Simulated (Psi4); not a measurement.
# WOF4 (SMILES O=[W](F)(F)(F)F), step by step, part 2 of 3

Psi4 1.11. The steps go on from the part before.

## 4. The doublet cation: a structure relaxation at UB3LYP/def2-SVPD (density fitting) (run 3)

input.in reads:

```
memory 1.6 GB

molecule {
  1 2
  O
  W 1 1.683186
  F 2 1.86998 1 104.86358
  F 2 1.869974 1 104.85746 3 -90.00301
  F 2 1.869975 1 104.86576 4 -90.00608
  F 2 1.86999 1 104.85486 4 179.99649
  symmetry c1
}

set globals {
  basis def2-SVPD
  reference uks
  geom_maxiter 50
}

result, w = optimize('b3lyp', return_wfn=True)
```

Started as:

```bash
psi4 -n 1 input.in input.out
```

input.out:

```text
Psi4 1.11 release

gradient() will perform analytic gradient computation.

   => Loading Basis Set <=

    Name: DEF2-SVPD
    Role: ORBITAL
    Keyword: BASIS

    !!!  WARNING: ECP capability is in beta. Please check occupations closely.  !!!

         ---------------------------------------------------------
                                   SCF
                              UKS Reference
                        1 Threads,   1525 MiB Core
         ---------------------------------------------------------

  ==> Geometry <==

    Molecular point group: c1
    Full point group: C1

    Geometry (in Angstrom), charge = 1, multiplicity = 2:

       Center              X                  Y                   Z               Mass
    ------------   -----------------  -----------------  -----------------  -----------------
         O           -0.000022304291     0.000009214776    -1.717696982469    15.994914619570
         W           -0.000022304291     0.000009214776    -0.034510982469   183.950930920000
         F           -0.000022304291    -1.807400002022     0.445173417355    18.998403162730
         F           -1.807476945965     0.000104168340     0.444978819248    18.998403162730
         F            0.000264438293     1.807395323755     0.445240902859    18.998403162730
         F            1.807469550124    -0.000196469605     0.444900901006    18.998403162730

  Running in c1 symmetry.

  Rotational constants: A =      0.09035  B =      0.09034  C =      0.06790 [cm^-1]
  Rotational constants: A =   2708.51384  B =   2708.36250  C =   2035.70343 [MHz]
  Nuclear repulsion =  322.698444035362286

  Charge       = 1
  Multiplicity = 2
  Electrons    = 57
  Nalpha       = 29
  Nbeta        = 28

  ==> Algorithm <==

  SCF Algorithm Type is DF.
  DIIS enabled.
  MOM disabled.
  Fractional occupation disabled.
  Guess Type is SAD.
  Energy threshold   = 1.00e-08
  Density threshold  = 1.00e-08
  Integral threshold = 1.00e-12

  ==> Primary Basis <==

  Basis Set: DEF2-SVPD
    Blend: DEF2-SVPD
    Number of shells: 58
    Number of basis functions: 150
    Number of Cartesian functions: 165
    Spherical Harmonics?: true
    Max angular momentum: 3

  Core potential: DEF2-SVPD
    Number of shells: 4
    Number of ECP primitives: 10
    Number of ECP core electrons: 60
    Max angular momentum: 3

  ==> DFT Potential <==

   => LibXC <=

    Version 7.1.2

   => Composite Functional: B3LYP <=

    B3LYP Hyb-GGA Exchange-Correlation Functional

    Deriv               =              1
    GGA                 =           TRUE
    Meta                =          FALSE

    Exchange Hybrid     =           TRUE
    MP2 Hybrid          =          FALSE

   => Exchange Functionals <=

    0.0800   Slater exchange
    0.7200         Becke 88

   => Exact (HF) Exchange <=

    0.2000               HF

   => Correlation Functionals <=

    0.1900   Vosko, Wilk & Nusair (VWN5_RPA)
    0.8100   Lee, Yang & Parr

   => LibXC Density Thresholds  <==

    XC_HYB_GGA_XC_B3LYP:  1.00E-15

   => Molecular Quadrature <=

    Radial Scheme          =       TREUTLER
    Pruning Scheme         =           NONE
    Nuclear Scheme         =       TREUTLER

    Blocking Scheme        =         OCTREE
    BS radius alpha        =              1
    Pruning alpha          =              1
    Radial Points          =             75
    Spherical Points       =            302
    Total Points           =         131220
    Total Blocks           =           1053
    Max Points             =            256
    Max Functions          =            147
    Weights Tolerance      =       1.00E-15

   => Loading Basis Set <=

    Name: (DEF2-SVPD AUX)
    Role: JKFIT
    Keyword: DF_BASIS_SCF

  ==> Integral Setup <==

  DFHelper Memory: AOs need 0.110 GiB; user supplied 0.655 GiB.
  SCF_SUBTYPE=INCORE selected. In-core MEM_DF algorithm will be used.
  Using in-core AOs.

  ==> MemDFJK: Density-Fitted J/K Matrices <==

    J tasked:                   Yes
    K tasked:                   Yes
    wK tasked:                   No
    Memory [MiB]:               671
    Algorithm:                 Core
    Schwarz Cutoff:           1E-12
    Mask sparsity (%):       2.0089
    Fitting Condition:        1E-10

   => Auxiliary Basis Set <=

  Basis Set: (DEF2-SVPD AUX)
    Blend: DEF2-UNIVERSAL-JKFIT
    Number of shells: 170
    Number of basis functions: 612
    Number of Cartesian functions: 806
    Spherical Harmonics?: true
    Max angular momentum: 6

  Cached 100.0% of DFT collocation blocks in 0.462 [GiB].

  Minimum eigenvalue in the overlap matrix is 9.5920433124E-04.
  Reciprocal condition number of the overlap matrix is 1.2641683321E-04.
    Using symmetric orthogonalization.

  ==> Pre-Iterations <==

  SCF Guess: Superposition of Atomic Densities via on-the-fly atomic UHF (no occupation information).

   -------------------------
    Irrep   Nso     Nmo
   -------------------------
     A        150     150
   -------------------------
    Total     150     150
   -------------------------

  ==> Iterations <==

                           Total Energy        Delta E     RMS |[F,P]|

   @DF-UKS iter SAD:  -540.26639839745758   -5.40266e+02   0.00000e+00
   @DF-UKS iter   1:  -540.19638589956094    7.00125e-02   9.53619e-03 DIIS/ADIIS
   @DF-UKS iter   2:  -529.48324713152454    1.07131e+01   2.84114e-02 DIIS/ADIIS
   @DF-UKS iter   3:  -540.78923318539398   -1.13060e+01   6.11867e-03 DIIS/ADIIS
   @DF-UKS iter   4:  -540.45035451269086    3.38879e-01   8.34636e-03 DIIS/ADIIS
   @DF-UKS iter   5:  -541.04130660976182   -5.90952e-01   2.40988e-03 DIIS/ADIIS
   @DF-UKS iter   6:  -541.06114546434355   -1.98389e-02   2.09941e-03 DIIS/ADIIS
   @DF-UKS iter   7:  -541.09509828026762   -3.39528e-02   8.14005e-04 DIIS/ADIIS
   @DF-UKS iter   8:  -541.09863823412149   -3.53995e-03   6.19566e-04 DIIS/ADIIS
   @DF-UKS iter   9:  -541.10104763396987   -2.40940e-03   4.95225e-04 DIIS/ADIIS
[... 1 line left out ...]
   @DF-UKS iter  47:  -541.11273052186277    2.76559e-07   1.26241e-06 DIIS
   @DF-UKS iter  48:  -541.11273028630012    2.35563e-07   9.85324e-07 DIIS
   @DF-UKS iter  49:  -541.11273024053946    4.57607e-08   3.58509e-07 DIIS
   @DF-UKS iter  50:  -541.11273024178558   -1.24612e-09   1.95918e-07 DIIS
   @DF-UKS iter  51:  -541.11273023894978    2.83580e-09   1.57451e-07 DIIS
   @DF-UKS iter  52:  -541.11273023917283   -2.23054e-10   6.33462e-08 DIIS
   @DF-UKS iter  53:  -541.11273023927401   -1.01181e-10   2.17149e-08 DIIS
   @DF-UKS iter  54:  -541.11273023925310    2.09184e-11   2.50978e-08 DIIS
   @DF-UKS iter  55:  -541.11273023924423    8.86757e-12   1.08001e-08 DIIS
   @DF-UKS iter  56:  -541.11273023924912   -4.88853e-12   4.85652e-09 DIIS
  Energy and wave function converged.
[... 8 lines left out ...]
   @Spin Contamination Metric:   1.869712027E-02
   @S^2 Expected:                7.500000000E-01
   @S^2 Observed:                7.686971203E-01
   @S   Expected:                5.000000000E-01
   @S   Observed:                5.000000000E-01
[... 38 lines left out ...]
    Final Occupation by Irrep:
[... 6 lines left out ...]
  @DF-UKS Final Energy:  -541.11273023924912
[... 3 lines left out ...]
    Nuclear Repulsion Energy =            322.6984440353622858
    One-Electron Energy =               -1399.9751846341894179
    Two-Electron Energy =                 582.7242685019014061
    DFT Exchange-Correlation Energy =     -46.5602581423234696
    Empirical Dispersion Energy =           0.0000000000000000
    VV10 Nonlocal Energy =                  0.0000000000000000
    Total Energy =                       -541.1127302392491174
[... 23 lines left out ...]
 Dipole X            :         -0.0032101            0.0030650           -0.0001450
 Dipole Y            :          0.0013557           -0.0012663            0.0000894
 Dipole Z            :         -3.9249044            3.3975703           -0.5273342
[... 64 lines left out ...]
    Weights Tolerance      =       1.00E-15
[... 1 line left out ...]
  ==> Iterations <==

                           Total Energy        Delta E     RMS |[F,P]|

   @DF-UKS iter   0:  -541.13533295536331   -5.41135e+02   4.28913e-09
   @DF-UKS iter   1:  -541.13533295536342   -1.13687e-13   1.06752e-08 DIIS
   @DF-UKS iter   2:  -541.13533295535774    5.68434e-12   2.74002e-08 DIIS
   @DF-UKS iter   3:  -541.13533295536263   -4.88853e-12   7.90801e-10 DIIS
  Energy and wave function converged.

  ==> Post-Iterations <==

   Electrons on quadrature grid:
      Nalpha   =   29.0000417060 ; deviation = 4.171e-05
      Nbeta    =   28.0000455449 ; deviation = 4.554e-05
      Ntotal   =   57.0000872508 ; deviation = 8.725e-05

   @Spin Contamination Metric:   8.804852215E-03
   @S^2 Expected:                7.500000000E-01
   @S^2 Observed:                7.588048522E-01
   @S   Expected:                5.000000000E-01
   @S   Observed:                5.000000000E-01

    Orbital Energies [Eh]
    ---------------------

    Alpha Occupied:

       1A    -25.008852     2A    -25.008807     3A    -24.989914
       4A    -24.989846     5A    -19.565904     6A     -3.456881
       7A     -2.104929     8A     -2.099277     9A     -2.096903
[... 6 lines of this table left out ...]
      28A     -0.688474    29A     -0.684210

    Alpha Virtual:

      30A     -0.419058    31A     -0.415568    32A     -0.394868
      33A     -0.347637    34A     -0.235035    35A     -0.216524
      36A     -0.134190    37A     -0.130001    38A     -0.125982
[... 36 lines of this table left out ...]
     147A      3.628247   148A      3.774263   149A     67.799504
     150A    574.606651

    Beta Occupied:

       1A    -25.006515     2A    -25.006470     3A    -24.990181
       4A    -24.990113     5A    -19.541334     6A     -3.458682
       7A     -2.106458     8A     -2.101084     9A     -2.099775
[... 5 lines of this table left out ...]
      25A     -0.707646    26A     -0.702946    27A     -0.683137
      28A     -0.665651

    Beta Virtual:

      29A     -0.553993    30A     -0.419800    31A     -0.392880
      32A     -0.382351    33A     -0.342447    34A     -0.235495
      35A     -0.214707    36A     -0.131838    37A     -0.125193
[... 37 lines of this table left out ...]
     149A     67.802920   150A    574.617401

    Final Occupation by Irrep:
              A
    DOCC [    28 ]
    SOCC [     1 ]
    NA   [    29 ]
    NB   [    28 ]

  @DF-UKS Final Energy:  -541.13533295536263

   => Energetics <=

    Nuclear Repulsion Energy =            323.7128754533532060
    One-Electron Energy =               -1402.0290947328396669
    Two-Electron Energy =                 583.7428357179994691
    DFT Exchange-Correlation Energy =     -46.5619493938756221
    Empirical Dispersion Energy =           0.0000000000000000
    VV10 Nonlocal Energy =                  0.0000000000000000
    Total Energy =                       -541.1353329553625144

  UHF NO Occupations:
  HONO-2 :   27  A 1.9985109
  HONO-1 :   28  A 1.9983564
  HONO-0 :   29  A 1.0000000
  LUNO+0 :   30  A 0.0016436
  LUNO+1 :   31  A 0.0014891
  LUNO+2 :   32  A 0.0007558
  LUNO+3 :   33  A 0.0004351

Computation Completed

Properties will be evaluated at   0.000000,   0.000000,   0.000000 [a0]

Properties computed using the SCF density matrix

 Multipole Moments:

 ------------------------------------------------------------------------------------
     Multipole            Electronic (a.u.)      Nuclear  (a.u.)        Total (a.u.)
 ------------------------------------------------------------------------------------

 L = 1.  Multiply by 2.5417464519 to convert [e a0] to [Debye]
 Dipole X            :         -0.0012182            0.0011451           -0.0000730
 Dipole Y            :         -0.0000981           -0.0001865           -0.0002846
 Dipole Z            :         -1.7614185            1.3546694           -0.4067491
 Magnitude           :                                                    0.4067492

 ------------------------------------------------------------------------------------

	total time  =          6 seconds =       0.10 minutes

         ------------------------------------------------------------
                                   SCF GRAD
         ------------------------------------------------------------

   => Molecular Quadrature <=

    Radial Scheme          =       TREUTLER
    Pruning Scheme         =           NONE
    Nuclear Scheme         =       TREUTLER

    Blocking Scheme        =         OCTREE
    BS radius alpha        =              1
    Pruning alpha          =              1
    Radial Points          =             75
    Spherical Points       =            302
    Total Points           =         131218
    Total Blocks           =           1054
    Max Points             =            256
    Max Functions          =            147
    Weights Tolerance      =       1.00E-15

  -Total Gradient:
     Atom            X                  Y                   Z
    ------   -----------------  -----------------  -----------------
       1        0.000000631406    -0.000005531623    -0.001040400170
       2       -0.000007040786    -0.000094989543    -0.000036239953
       3        0.000003700125    -0.001839704654    -0.001028807067
       4        0.001199106506    -0.000001825799     0.001636855869
       5        0.000001855794     0.001949300402    -0.000993367276
       6       -0.001198160146    -0.000003721282     0.001639266344

	total time  =          6 seconds =       0.10 minutes

    			-----------------------------------------

    			 OPTKING 3.0: for geometry optimizations

    			        with contributions from

    			-----------------------------------------

	                            ===> Fragment 1 <==

	 Z (Atomic Numbers)          Masses                          Geom
	       8.000000            15.994915         -0.00001575  0.00000256 -3.53481267
	      74.000000            183.950931        -0.00001575  0.00000256 -0.03895541
	       9.000000            18.998403         -0.00001575 -3.31089908  0.92940326
	       9.000000            18.998403         -3.35166654  0.00001815  0.74687868
	       9.000000            18.998403          0.00017992  3.31103251  0.93011531
	       9.000000            18.998403          3.35166810 -0.00017856  0.74677457

	 - Coordinate -           - BOHR/RAD -       - ANG/DEG -
	 R(1,2)           =         3.495857           1.849928
	 R(2,3)           =         3.449607           1.825453
	 R(2,4)           =         3.442542           1.821715
[... 42 lines of this table left out ...]
	 l(4,2,6)         =         3.141593         180.000000

ValueError: operands could not be broadcast together with shapes (45,) (46,)

Printing out the relevant lines from the Psithon --> Python processed input file:
    """)
    core.IO.set_default_namespace("")
    core.set_global_option("BASIS", "def2-SVPD")
    core.set_global_option("REFERENCE", "uks")
    core.set_global_option("GEOM_MAXITER", 50)
--> result, w = optimize('b3lyp', return_wfn=True)

!--------------------------------------------------------------------!
!                                                                    !
!  operands could not be broadcast together with shapes (45,) (46,)  !
!                                                                    !
!--------------------------------------------------------------------!

    Psi4 run time: 0:02:58.56

[set-up sections that repeat, and orbital energies of the middle runs, are left out above]
```

Wall time 3 min (1 thread of AMD EPYC 7B13 (Zen 3), shared host); peak memory 0.92 GiB.

The job stopped with an error part of the way.

## 5. The doublet anion: the energy at UB3LYP/def2-SVPD (density fitting, core potential) (run 4)

f4ow.xyz reads:

```xyz
6
F4OW
O     -1.639465    -0.248561    -0.474249
W     -0.039446    -0.005970    -0.011428
F     -0.131840     1.181796     1.429926
F      0.535244     1.458655    -1.022076
F      0.964952    -1.055663    -1.188770
F      0.297350    -1.332352     1.262990
```

run.py reads:

```python
import psi4

psi4.set_memory('1600 MB')
psi4.set_num_threads(1)
psi4.set_output_file('f4ow.out', False)

with open('f4ow.xyz') as f:
    atoms = ''.join(f.readlines()[2:])
geom = psi4.geometry('-1 2\n' + atoms + 'symmetry c1')

psi4.set_options({
    'basis': 'def2-SVPD',
    'reference': 'uks',
})

e_tot = psi4.energy('B3LYP')
print(f'B3LYP energy: {e_tot:.10f} Eh')
```

Started as:

```bash
python run.py
```

f4ow.out, shortened:

```text
[...]
    !!!  WARNING: ECP capability is in beta. Please check occupations closely.  !!!
[...]
  Running in c1 symmetry.
[...]
  Nuclear repulsion =  322.698447944424402
[...]
  Multiplicity = 2
[...]
  Nalpha       = 30
  Nbeta        = 29
[...]
    Number of basis functions: 150
[...]
   @DF-UKS iter   1:  -540.94322901742430   -6.32907e-01   9.54488e-03 ADIIS/DIIS
[...]
   @DF-UKS iter  13:  -541.71224836600129   -3.53872e-08   2.03301e-07 DIIS
[...]
   @S^2 Observed:                7.525305649E-01
[...]
  @DF-UKS Final Energy:  -541.71224836600129
   => Energetics <=
    Nuclear Repulsion Energy =            322.6984479444244016
    One-Electron Energy =               -1429.8094898244878550
    Two-Electron Energy =                 612.6776877647077981
    DFT Exchange-Correlation Energy =     -47.2788942506455570
    Empirical Dispersion Energy =           0.0000000000000000
    VV10 Nonlocal Energy =                  0.0000000000000000
    Total Energy =                       -541.7122483660012904
[...]
```

Standard output:

```text
B3LYP energy: -541.7122483660 Eh
```

Wall time 20 s (1 thread of AMD EPYC 7B13 (Zen 3), shared host); peak memory 0.8 GiB.

[end of part 2 of 3]
